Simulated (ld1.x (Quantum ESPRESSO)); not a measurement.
# Platinum: generating and testing a TM potential

Do these settings give a usable potential? It is generated, then checked for transferability, scattering, ghosts and hardness.

The numbers are computed with ld1.x (Quantum ESPRESSO) 7.5 (PBE, scalar-relativistic, spin-unpolarised reference atom).

## (1) The design

Typed settings, in words:

```json
{"element": "platinum (Pt, Z = 78)", "type": "norm-conserving Troullier–Martins (Kleinman–Bylander form)", "frozen core": "[Xe] 4f14", "valence charge": "10", "reference configuration": "5d9 6s1 6p0", "partial waves": "6s (bound): rc 2.40 bohr; 6p (bound, empty): rc 3.25 bohr; 5d (bound): rc 1.95 bohr", "local potential": "the d channel", "core correction": "a·sin(br)/r model core, default radius (core density twice the valence density)"}
```

## (2) The generation run

Pt.in

```
 &input
   title='Pt', zed=78., rel=1, dft='PBE', iswitch=3,
   config='[Xe] 4f14 5d9 6s1 6p0',
   nld=3, rlderiv=3.55, eminld=-2.0, emaxld=5.0, deld=0.02
 /
 &inputp
   pseudotype=2, tm=.true., lloc=2,
   nlcc=.true.,
   file_pseudopw='Pt.UPF', file_wfcaegen='ae.wfc', file_wfcncgen='nc.wfc', file_beta='beta', file_chi='chi'
 /
3
6S  1  0   1.00   0.00  2.40  2.40  0.0
6P  2  1   0.00   0.00  3.25  3.25  0.0
5D  3  2   9.00   0.00  1.95  1.95  0.0
 &test
   configts(1)='5d9 6s1 6p0'
 /
```

Run with:

```bash
ld1.x < Pt.in > Pt.out
```

Output in Pt.out (without the banner and most projector matrices):

```text
     Program LD1 v.7.5
     --------------------------- All-electron run ----------------------------

     Pt
     scalar relativistic calculation

     atomic number is 78.00
     dft =PBE   lsd =0 sic =0 latt =0  beta=0.20 tr2=1.0E-14
     Exchange-correlation= PBE
                           (   1   4   3   4   0   0   0)
     mesh =1277 r(mesh) =  98.81913 a.u. xmin = -7.00 dx = 0.01250
     1 Ry =  13.60569312 eV, c = 137.03599908

     n l     nl                  e(Ry)          e(Ha)          e(eV)
     1 0     1S 1( 2.00)     -5765.1789     -2882.5894    -78439.2542
     2 0     2S 1( 2.00)     -1012.7710      -506.3855    -13779.4512
     2 1     2P 1( 6.00)      -877.5779      -438.7889    -11940.0552
     3 0     3S 1( 2.00)      -237.8928      -118.9464     -3236.6959
     3 1     3P 1( 6.00)      -198.5305       -99.2653     -2701.1453
     4 0     4S 1( 2.00)       -51.1201       -25.5601      -695.5248
     4 1     4P 1( 6.00)       -38.2145       -19.1072      -519.9347
     3 2     3D 1(10.00)      -155.8883       -77.9441     -2120.9682
     5 0     5S 1( 2.00)        -7.4835        -3.7418      -101.8186
     5 1     5P 1( 6.00)        -4.1173        -2.0586       -56.0182
     4 2     4D 1(10.00)       -22.5518       -11.2759      -306.8335
     4 3     4F 1(14.00)        -5.1506        -2.5753       -70.0775
     5 2     5D 1( 9.00)        -0.4514        -0.2257        -6.1410
     6 0     6S 1( 1.00)        -0.4159        -0.2080        -5.6590
     6 1     6P 1( 0.00)        -0.0618        -0.0309        -0.8404

     final scf error:  8.4E-15 reached in  33 iterations

     Etot =  -36827.040744 Ry,  -18413.520372 Ha, -501057.414987 eV

     Ekin =   41083.472486 Ry,   20541.736243 Ha,  558969.119073 eV
     Encl =  -91527.342179 Ry,  -45763.671089 Ha,-1245292.930048 eV
     Eh   =   14325.193858 Ry,    7162.596929 Ha,  194904.191556 eV
     Exc  =    -708.364909 Ry,    -354.182454 Ha,   -9637.795568 eV

     normalization and overlap integrals

     s(1S/1S) =  1.000000  <r> =   0.0171  <r2> =    0.0004  r(max) =   0.0106
     s(2S/2S) =  1.000000  <r> =   0.0723  <r2> =    0.0062  r(max) =   0.0612
     s(2P/2P) =  1.000000  <r> =   0.0652  <r2> =    0.0052  r(max) =   0.0507
     s(3S/3S) =  1.000000  <r> =   0.1871  <r2> =    0.0400  r(max) =   0.1726
     s(3P/3P) =  1.000000  <r> =   0.1882  <r2> =    0.0411  r(max) =   0.1726
     s(4S/4S) =  1.000000  <r> =   0.4150  <r2> =    0.1944  r(max) =   0.3890
     s(4P/4P) =  1.000000  <r> =   0.4419  <r2> =    0.2219  r(max) =   0.4089
     s(3D/3D) =  1.000000  <r> =   0.1704  <r2> =    0.0340  r(max) =   0.1396
     s(5S/5S) =  1.000000  <r> =   0.9525  <r2> =    1.0184  r(max) =   0.8657
     s(5P/5P) =  1.000000  <r> =   1.1047  <r2> =    1.3824  r(max) =   0.9810
     s(4D/4D) =  1.000000  <r> =   0.4682  <r2> =    0.2534  r(max) =   0.4193
     s(4F/4F) =  1.000000  <r> =   0.5162  <r2> =    0.3247  r(max) =   0.3842
     s(5D/5D) =  1.000000  <r> =   1.6991  <r2> =    3.5189  r(max) =   1.2596
     s(6S/6S) =  1.000000  <r> =   2.9330  <r2> =    9.9362  r(max) =   2.3828
     s(6P/6P) =  1.000000  <r> =   5.0579  <r2> =   31.0052  r(max) =   3.6906

     ------------------------ End of All-electron run ------------------------

     --------------------- Generating NC pseudopotential ---------------------

      Generating local pot.: lloc=2, matching radius rcloc =   1.9500

      Computing core charge for nlcc:

       r > 1.10 : true rho core
       r < 1.10 : rho core = a sin(br)/r    a=  17.65  b=   2.29

      Integrated core pseudo-charge :  12.63

      Wfc   6S  rcut= 2.383  Using Troullier-Martins method

      Wfc   6P  rcut= 3.216  Using Troullier-Martins method

     ------------------- End of pseudopotential generation -------------------

     [... the all-electron block is printed once more ...]


     Computing logarithmic derivative in   3.53269
     Computing logarithmic derivative in   3.53269
     Computing the partial wave expansion
     R is outside the sphere for l=    0 j= 0.00
     R is outside the sphere for l=    1 j= 0.00
       no projector for channel:   2

     ---------------------- Testing the pseudopotential ----------------------

     Pt
     scalar relativistic calculation

     atomic number is 78.00   valence charge is 10.00
     dft =PBE   lsd =0 sic =0 latt =0  beta=0.20 tr2=1.0E-14
     mesh =1277 r(mesh) =  98.81913 xmin = -7.00 dx = 0.01250

     n l     nl             e AE (Ry)        e PS (Ry)    De AE-PS (Ry)
     3 2     5D   1( 9.00)       -0.45135       -0.45136        0.00000
     1 0     6S   1( 1.00)       -0.41593       -0.41593        0.00000
     2 1     6P   1( 0.00)       -0.06177       -0.06177       -0.00000

     eps = 1.2E-15  iter = 14

     Etot =  -36827.040744 Ry,  -18413.520372 Ha, -501057.414987 eV
     Etotps =   -74.898313 Ry,     -37.449157 Ha,   -1019.043464 eV

     Ekin =      40.771271 Ry,      20.385635 Ha,     554.721396 eV
     Encl =    -132.296801 Ry,     -66.148401 Ha,   -1799.989679 eV
     Ehrt =      50.391848 Ry,      25.195924 Ha,     685.616014 eV
     Ecxc =     -34.289871 Ry,     -17.144936 Ha,    -466.537464 eV
     (Ecc =     -21.496717 Ry,     -10.748358 Ha,    -292.477728 eV)
     Epseu=       0.525241 Ry,       0.262621 Ha,       7.146269 eV

     ---------------------- End of pseudopotential test ----------------------
```

Run time: 2.1 s. Hardware: 1 thread of Neoverse-V1, shared host. This counts the later configuration tests of the new file too.

Partial waves on a coarse radial grid (AE all-electron, PS pseudo):

| r (bohr) | 6s AE | 6s PS | 5d AE | 5d PS |
| --- | --- | --- | --- | --- |
| 0.163 | -0.1123 | 0.0152 | 0.1382 | 0.0095 |
| 0.325 | 0.1933 | 0.0322 | -0.3792 | 0.0689 |
| 0.488 | -0.0248 | 0.0534 | -0.2126 | 0.2016 |
| 0.650 | -0.2602 | 0.0807 | 0.1940 | 0.3880 |
| 0.813 | -0.2938 | 0.1174 | 0.5300 | 0.5823 |
| 0.975 | -0.1799 | 0.1657 | 0.7302 | 0.7331 |
| 1.138 | -0.0046 | 0.2279 | 0.8200 | 0.8166 |
| 1.300 | 0.1733 | 0.3024 | 0.8353 | 0.8347 |
| 1.463 | 0.3285 | 0.3858 | 0.8072 | 0.8077 |
| 1.625 | 0.4499 | 0.4690 | 0.7565 | 0.7567 |
| 1.788 | 0.5392 | 0.5431 | 0.6955 | 0.6955 |
| 1.950 | 0.5991 | 0.5993 | 0.6324 | 0.6324 |
| 2.113 | 0.6352 | 0.6352 | 0.5704 | 0.5704 |
| 2.275 | 0.6521 | 0.6521 | 0.5122 | 0.5122 |
| 2.438 | 0.6543 | 0.6543 | 0.4583 | 0.4583 |
| 2.600 | 0.6452 | 0.6452 | 0.4094 | 0.4094 |
| 2.763 | 0.6277 | 0.6277 | 0.3650 | 0.3650 |
| 2.925 | 0.6044 | 0.6044 | 0.3253 | 0.3253 |
| 3.088 | 0.5769 | 0.5769 | 0.2895 | 0.2895 |
| 3.250 | 0.5471 | 0.5471 | 0.2578 | 0.2578 |
| 3.413 | 0.5157 | 0.5157 | 0.2293 | 0.2293 |
| 3.575 | 0.4839 | 0.4839 | 0.2042 | 0.2042 |
| 3.738 | 0.4522 | 0.4522 | 0.1816 | 0.1816 |
| 3.900 | 0.4212 | 0.4212 | 0.1618 | 0.1618 |
| 4.063 | 0.3911 | 0.3911 | 0.1440 | 0.1440 |
| 4.225 | 0.3624 | 0.3624 | 0.1283 | 0.1283 |

(Continued in part 2 of 2.)
